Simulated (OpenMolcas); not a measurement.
**Os⁴⁺ among point charges: CASSCF and CASPT2 levels and susceptibility**

Aim: the splitting of the states of Os⁴⁺ in the field of 5 point charges, its lowest levels with spin-orbit coupling and its magnetic susceptibility.

The numbers are computed with OpenMolcas 26.06 (state-averaged CASSCF and CASPT2, spin-orbit coupling by RASSI with atomic mean-field integrals), except any that are marked as measured or tabulated.

### 1 What is computed

* Species: Os⁴⁺ (osmium, Z = 76, 72 electrons)
* Basis: ANO-RCC-VDZP [7s6p4d2f1g], 68 functions
* Scalar Hamiltonian: DKH2, point nucleus
* Inactive shells: 1s 2s 2p 3s 3p 3d 4s 4p 4d 4f 5s 5p
* Active space: 4 electrons in 5 orbitals (5d)
* Some configurations of this space: 5d⁴
* Orbitals: optimised for each spin and parity, averaged over all roots

The outer shells:

5d4
```
5d [↑ ][↑ ][↑ ][↑ ][  ]
```

The ion sits among 5 point charges of -1.3 e arranged as a square pyramid (C4v), 1.82 Å from the ion, with the axial distance 1.620 Å.

The work runs as a chain of OpenMolcas steps in one folder; each step below is one input file. Labels, J, g values, rates, χT and fits are worked out afterwards by a script from the matrices that RASSI stores.

### 2 One- and two-electron integrals

File a.inp:

```
&GATEWAY
Coord
1

Os 0.0 0.0 0.0
Basis=ANO-RCC-VDZP
Group=NoSym
NoMove
AngMom=0.0 0.0 0.0
AMFI
XField
5 Angstrom 0
1.820000 0.000000 0.000000 -1.300000
0.000000 1.820000 0.000000 -1.300000
-1.820000 0.000000 0.000000 -1.300000
0.000000 -1.820000 0.000000 -1.300000
0.000000 0.000000 1.619800 -1.300000
&SEWARD
```

Started as:

```console
> OMP_NUM_THREADS=1 MOLCAS_MEM=1689 MOLCAS_PROJECT=a pymolcas a.inp > a.log
```

The log of the run:

```text
Basis set label: OS.ANO-RCC...7S6P4D2F1G.

      Electronic valence basis set:
      ------------------
      Associated Effective Charge  76.000000 au
      Associated Actual Charge     76.000000 au
      Nuclear Model: Point charge

      Shell  nPrim  nBasis  Cartesian Spherical Contaminant
         s      24       7        X
         p      21       6        X
         d      15       4                 X
         f      11       2                 X
         g       4       1                 X
                  Relativistic Douglas-Kroll-Hess integrals:
                    - DKH order of Hamiltonian: 2
                    - DKH order of Properties : 0
                  Atomic mean-field integrals
```

### 3 CASSCF: quintets, 5 roots

File a.inp:

```
&RASSCF
FileOrb=start.orb
Symmetry=1
Spin=5
nActEl=4 0 0
Inactive=34
Ras2=5
CIRoot=5 5 1
SDav=5
CIMx=300
Iter=120 100
PrWF=0.3
OrbListing=Nothing
MaxOrb=0
>>> COPY $Project.JobIph JOB001
```

start.orb holds the contracted functions of the basis, ordered by shell, or the orbitals of the step before.

The log of the run (excerpt; [...] marks lines left out):

```text
[...]
      Number of active orbitals                  5
[...]
      Spin quantum number                      2.0
[...]
      Active orbitals                            5
[...]
      Number of CSFs                             5
      Number of root(s) required                 5
[...]
      Convergence after 12 iterations
[...]
      Natural orbitals and occupation numbers for root  1
      sym 1:   1.000000   1.000000   1.000000   1.000000   0.000000
      Natural orbitals and occupation numbers for root  2
      sym 1:  -0.000000   1.000000   1.000000   1.000000   1.000000
      Natural orbitals and occupation numbers for root  3
      sym 1:   1.000000   1.000000   0.000000   1.000000   1.000000
::    RASSCF root number  1 Total energy: -17242.13173955
::    RASSCF root number  2 Total energy: -17242.08201463
::    RASSCF root number  3 Total energy: -17242.07320068
::    RASSCF root number  4 Total energy: -17242.05619384
::    RASSCF root number  5 Total energy: -17242.05619384
```

### 4 Reference wave functions, triplets, 45 roots

File a.inp:

```
&RASSCF
FileOrb=start.orb
Symmetry=1
Spin=3
nActEl=4 0 0
Inactive=34
Ras2=5
CIRoot=45 45 1
SDav=45
CIMx=300
Iter=120 100
PrWF=0.3
OrbListing=Nothing
MaxOrb=0
>>> COPY $Project.JobIph JOB002
```

The log of the run (excerpt; [...] marks lines left out):

```text
[...]
      Number of active orbitals                  5
[...]
      Spin quantum number                      1.0
[...]
      Active orbitals                            5
[...]
      Number of CSFs                            45
      Number of root(s) required                45
[...]
      Convergence after  7 iterations
[...]
      Natural orbitals and occupation numbers for root  1
      sym 1:   1.009192   0.027210   0.108974   0.988647   1.865976
      Natural orbitals and occupation numbers for root  2
      sym 1:   0.988647   0.027210   1.009192   1.865976   0.108974
      Natural orbitals and occupation numbers for root  3
      sym 1:   1.311637   0.015532   0.672956   0.999937   0.999937
::    RASSCF root number  1 Total energy: -17242.05875598
::    RASSCF root number  2 Total energy: -17242.05875598
::    RASSCF root number  3 Total energy: -17242.04659181
[...]
::    RASSCF root number 27 Total energy: -17241.96653359
::    RASSCF root number 28 Total energy: -17241.95324627
::    RASSCF root number 29 Total energy: -17241.95179215
::    RASSCF root number 30 Total energy: -17241.95179215
```

### 5 CASSCF: singlets, 50 roots

File a.inp:

```
&RASSCF
FileOrb=start.orb
Symmetry=1
Spin=1
nActEl=4 0 0
Inactive=34
Ras2=5
CIRoot=50 50 1
SDav=50
CIMx=300
Iter=120 100
PrWF=0.3
OrbListing=Nothing
MaxOrb=0
>>> COPY $Project.JobIph JOB003
```

The log of the run (excerpt; [...] marks lines left out):

```text
[...]
      Number of active orbitals                  5
[...]
      Spin quantum number                      0.0
[...]
      Active orbitals                            5
[...]
      Number of CSFs                            50
      Number of root(s) required                50
[...]
      Convergence after  7 iterations
[...]
      Natural orbitals and occupation numbers for root  1
      sym 1:   0.327922   0.086188   0.107912   1.738989   1.738989
      Natural orbitals and occupation numbers for root  2
      sym 1:   1.841997   0.044850   0.117140   0.976146   1.019866
      Natural orbitals and occupation numbers for root  3
      sym 1:   1.019866   0.044850   0.117140   1.841997   0.976146
::    RASSCF root number  1 Total energy: -17242.02247962
::    RASSCF root number  2 Total energy: -17242.01898634
::    RASSCF root number  3 Total energy: -17242.01898634
[...]
::    RASSCF root number 27 Total energy: -17241.92578810
::    RASSCF root number 28 Total energy: -17241.92156025
::    RASSCF root number 29 Total energy: -17241.90759471
::    RASSCF root number 30 Total energy: -17241.90759471
```

### 6 RASSI: spin-orbit coupling between the states

File a.inp:

```
&RASSI
NrOfJobIphs=3 5 45 50
1 2 3 4 5
1 2 3 4 5 6 7 8 9 10 11 12 13 14 15 16 17 18 19 20 21 22 23 24 25 26 27
28 29 30 31 32 33 34 35 36 37 38 39 40 41 42 43 44 45
1 2 3 4 5 6 7 8 9 10 11 12 13 14 15 16 17 18 19 20 21 22 23 24 25 26 27
28 29 30 31 32 33 34 35 36 37 38 39 40 41 42 43 44 45 46 47 48 49 50
IphNames
JOB001
JOB002
JOB003
EJob
SpinOrbit
DIPRint=1.0
SOCoupling=1000.0
Subsets=2
Property=9
'ANGMOM' 1 'ANGMOM' 2 'ANGMOM' 3 'MLTPL  1' 1 'MLTPL  1' 2 'MLTPL  1' 3
'AMFI' 1 'AMFI' 2 'AMFI' 3
SOProperty=3
'ANGMOM' 1 'ANGMOM' 2 'ANGMOM' 3
```

Started as:

```console
> OMP_NUM_THREADS=1 MOLCAS_MEM=1689 MOLCAS_PROJECT=a pymolcas a.inp > a.log
```

The log of the run:

```text
SPIN-FREE ENERGIES:
  (Shifted by EMIN (a.u.) =     -17242.1317395548)

 SF State       Relative EMIN(au)   Rel lowest level(eV)    D:o, cm**(-1)      L_eff

     1             0.0000000000        0.0000000000              0.0000         2.0
     2             0.0497249221        1.3530840626          10913.3590         2.0
     3             0.0585388701        1.5929238059          12847.7969         1.9
     6             0.0729835737        1.9859842127          16018.0429         3.9
     7             0.0729835737        1.9859842127          16018.0429         3.9
     4             0.0755457187        2.0557037300          16580.3688         2.0
     5             0.0755457187        2.0557037300          16580.3688         2.0
     8             0.0851477436        2.3169881395          18687.7696         4.5
     9             0.0875152694        2.3814117992          19207.3815         4.5
    10             0.0971004951        2.6422390760          21311.0954         4.3
    11             0.0981215338        2.6700229559          21535.1875         3.1
    12             0.1002648339        2.7283451231          22005.5875         3.6
    13             0.1002648339        2.7283451231          22005.5875         3.6
    14             0.1073938092        2.9223344221          23570.2167         3.0
    51             0.1092599382        2.9731143793          23979.7847         5.0
    52             0.1127532104        3.0681711592          24746.4693         5.1
    53             0.1127532104        3.0681711592          24746.4693         5.1
    15             0.1169365505        3.1820056427          25664.6063         3.4
    16             0.1169365505        3.1820056427          25664.6063         3.4
    54             0.1222022667        3.3252930798          26820.2974         5.6
    17             0.1222301880        3.3260528576          26826.4255         3.7
    55             0.1259868053        3.4282756203          27650.9076         3.7
    18             0.1293457742        3.5196778220          28388.1161         3.7
    19             0.1293457742        3.5196778220          28388.1161         3.7
    56             0.1325889879        3.6079301615          29099.9192         4.4
    20             0.1360726239        3.7027247255          29864.4890         4.5
    21             0.1371471149        3.7319631158          30100.3125         4.2
    57             0.1371981490        3.7333518259          30111.5132         4.3
    58             0.1390186555        3.7828903315          30511.0682         4.7
    59             0.1390186555        3.7828903315          30511.0682         4.7
    23             0.1394381765        3.7943060794          30603.1424         4.2
    22             0.1394381765        3.7943060794          30603.1424         4.2
    24             0.1399156050        3.8072975684          30707.9258         4.4
    25             0.1525260842        4.1504461888          33475.6061         3.7
    26             0.1539834659        4.1901035650          33795.4644         4.0
    27             0.1546012785        4.2069151040          33931.0586         4.1
    28             0.1546012785        4.2069151040          33931.0586         4.1
    60             0.1555387133        4.2324240041          34136.8018         5.1
    61             0.1555387133        4.2324240041          34136.8018         5.1
    29             0.1556381351        4.2351294078          34158.6223         3.5
Eigenvalues of complex Hamiltonian:
   -----------------------------------
  (Shifted by EMIN (a.u.) =     -17242.1317395548)

 SO State       Relative EMIN(au)   Rel lowest level(eV)    D:o, cm**(-1)     J-value

     1            -0.0330255879        0.0000000000              0.0000         1.1
     2            -0.0254350208        0.2065498521           1665.9369         1.4
     3            -0.0163918532        0.4526269795           3650.6828         1.9
     4            -0.0163918532        0.4526269790           3650.6828         1.9
     5            -0.0119174802        0.5743808701           4632.6941         2.1
     6             0.0158033265        1.3287024482          10716.7080         1.7
     7             0.0240967482        1.5543779506          12536.9037         1.5
     8             0.0240967482        1.5543779501          12536.9037         1.5
     9             0.0299461530        1.7135483646          13820.6996         2.0
    10             0.0309347506        1.7404494763          14037.6717         2.2
    11             0.0309347507        1.7404494776          14037.6717         2.2
    12             0.0385419484        1.9474518718          15707.2586         1.8
    13             0.0391598442        1.9642656732          15842.8711         2.0
    14             0.0392115484        1.9656726173          15854.2189         1.6
    15             0.0406502354        2.0048212842          16169.9742         2.4
    16             0.0452858148        2.1309618251          17187.3662         3.2
    17             0.0488290536        2.2273782655          17965.0173         3.1
    18             0.0490823742        2.2342714698          18020.6147         3.2
    19             0.0490823741        2.2342714678          18020.6147         3.2
    20             0.0509109875        2.2840305740          18421.9489         2.9
    21             0.0524895343        2.3269850197          18768.3999         3.2
    22             0.0524895342        2.3269850184          18768.3999         3.2
    23             0.0546089903        2.3846583553          19233.5667         3.1
    24             0.0585958800        2.4931471523          20108.5879         2.6
    25             0.0585958800        2.4931471526          20108.5879         2.6
    26             0.0593424676        2.5134628360          20272.4449         3.2
    27             0.0616374809        2.5759133271          20776.1421         2.9
    28             0.0664850597        2.7078226683          21840.0627         2.6
    29             0.0664850597        2.7078226681          21840.0627         2.6
    30             0.0690634970        2.7779855208          22405.9643         3.4
    31             0.0706246459        2.8204665460          22748.5969         2.3
    32             0.0715738608        2.8462959996          22956.9254         3.3
    33             0.0733627431        2.8949739655          23349.5397         3.7
    34             0.0733627431        2.8949739662          23349.5397         3.7
    35             0.0751762064        2.9443208161          23747.5489         4.0
    36             0.0817234021        3.1224790890          25184.4923         3.3
    37             0.0817234021        3.1224790876          25184.4923         3.3
    38             0.0830904107        3.1596772871          25484.5160         3.5
    39             0.0830904107        3.1596772863          25484.5160         3.5
    40             0.0866128325        3.2555272679          26257.5982         3.0
    41             0.0881851197        3.2983113803          26602.6754         3.6
Weights of the five most important spin-orbit-free states for each spin-orbit state.

 SO State  Total energy (au)           Spin-free states, spin, and weights
 -------------------------------------------------------------------------------------------------------
    1        -0.033026       1 2.0  0.5599    2 2.0  0.0992   16 1.0  0.0468   15 1.0  0.0468    6 1.0  0.0466
    2        -0.025435       1 2.0  0.7360    2 2.0  0.1132    6 1.0  0.0302    7 1.0  0.0302   15 1.0  0.0257
    3        -0.016392       1 2.0  0.8162    2 2.0  0.0421    6 1.0  0.0283    4 2.0  0.0210   16 1.0  0.0131
    4        -0.016392       1 2.0  0.8162    2 2.0  0.0421    7 1.0  0.0283    5 2.0  0.0210   15 1.0  0.0131
    5        -0.011917       1 2.0  0.9020   17 1.0  0.0148    4 2.0  0.0103    5 2.0  0.0103   29 1.0  0.0088
    6         0.015803       3 2.0  0.3149    1 2.0  0.2378   14 1.0  0.1077    4 2.0  0.0701    5 2.0  0.0701
    7         0.024097       3 2.0  0.4607    4 2.0  0.1619   14 1.0  0.0815    5 2.0  0.0731    1 2.0  0.0621
    8         0.024097       3 2.0  0.4607    5 2.0  0.1619   14 1.0  0.0815    4 2.0  0.0731    1 2.0  0.0621
    9         0.029946       2 2.0  0.7060   11 1.0  0.0844    3 2.0  0.0433    4 2.0  0.0288    5 2.0  0.0288
   10         0.030935       2 2.0  0.5776   11 1.0  0.1220    6 1.0  0.0424    7 1.0  0.0243   10 1.0  0.0237
   11         0.030935       2 2.0  0.5776   11 1.0  0.1220    7 1.0  0.0424    6 1.0  0.0243   10 1.0  0.0237
   12         0.038542       2 2.0  0.5921    1 2.0  0.0945   13 1.0  0.0637   12 1.0  0.0637   51 0.0  0.0240
```

These steps: 23 s of run time, 1 thread, shared host.

Spin-free states:

```
  state  degeneracy  E (cm-1)  free-ion L (%)
quintet           1         0         D (100)
quintet           1     10913         D (100)
quintet           1     12848         D (100)
triplet           2     16018          H (46)
quintet           2     16580         D (100)
triplet           1     18688          H (73)
triplet           1     19207          H (61)
triplet           1     21311          H (45)
triplet           1     21535          F (55)
triplet           2     22006          F (40)
triplet           1     23570          G (47)
singlet           1     23980          I (65)
singlet           2     24746          I (60)
triplet           2     25665          P (44)
singlet           1     26820          I (85)
triplet           1     26826          F (58)
singlet           1     27651          G (42)
triplet           2     28388          F (35)
singlet           1     29100          G (76)
triplet           1     29864          H (70)
triplet           1     30100          H (44)
singlet           1     30112          G (60)
singlet           2     30511          G (53)
triplet           2     30603          H (48)
```

With spin-orbit coupling:

```
E (cm-1)  Degeneracy  2S+1               g
     0.0           1     5                
    1666           1     5                
    3651           2     5  0.00 0.00 1.94
    4633           1     5                
   10717           1     5                
   12537           2     5  0.00 0.00 2.72
   13821           1     5                
   14038           2     5  0.00 0.00 4.55
   15707           1     5                
   15843           1     5                
   15854           1     5                
   16170           1     5                
   17187           1     3                
   17965           1     3                
   18021           2     3  0.00 0.00 1.29
   18422           1     5                
   18768           2     5  0.00 0.00 2.00
   19234           1     3                
   20109           2     3  0.00 0.00 1.62
   20272           1     5                
   20776           1     3                
   21840           2     5  0.00 0.00 6.93
   22406           1     3                
   22749           1     3
```

The table of states holds 24 of 76 computed; the rest, higher up, is left out. Principal g values are given for doublets only; a zero marks a field direction without first-order Zeeman splitting.

Powder χT (cm³ K/mol): 0.00 at 2 K, 0.00 at 5 K, 0.01 at 10 K, 0.02 at 20 K, 0.04 at 50 K, 0.08 at 100 K, 0.12 at 150 K, 0.16 at 200 K, 0.19 at 250 K, 0.23 at 300 K.

(Continued in part 2 of 2.)

Cost: of two timed runs behind this, the shorter took 23 s of wall time and the longer 25 s, on one thread (processor not recorded).
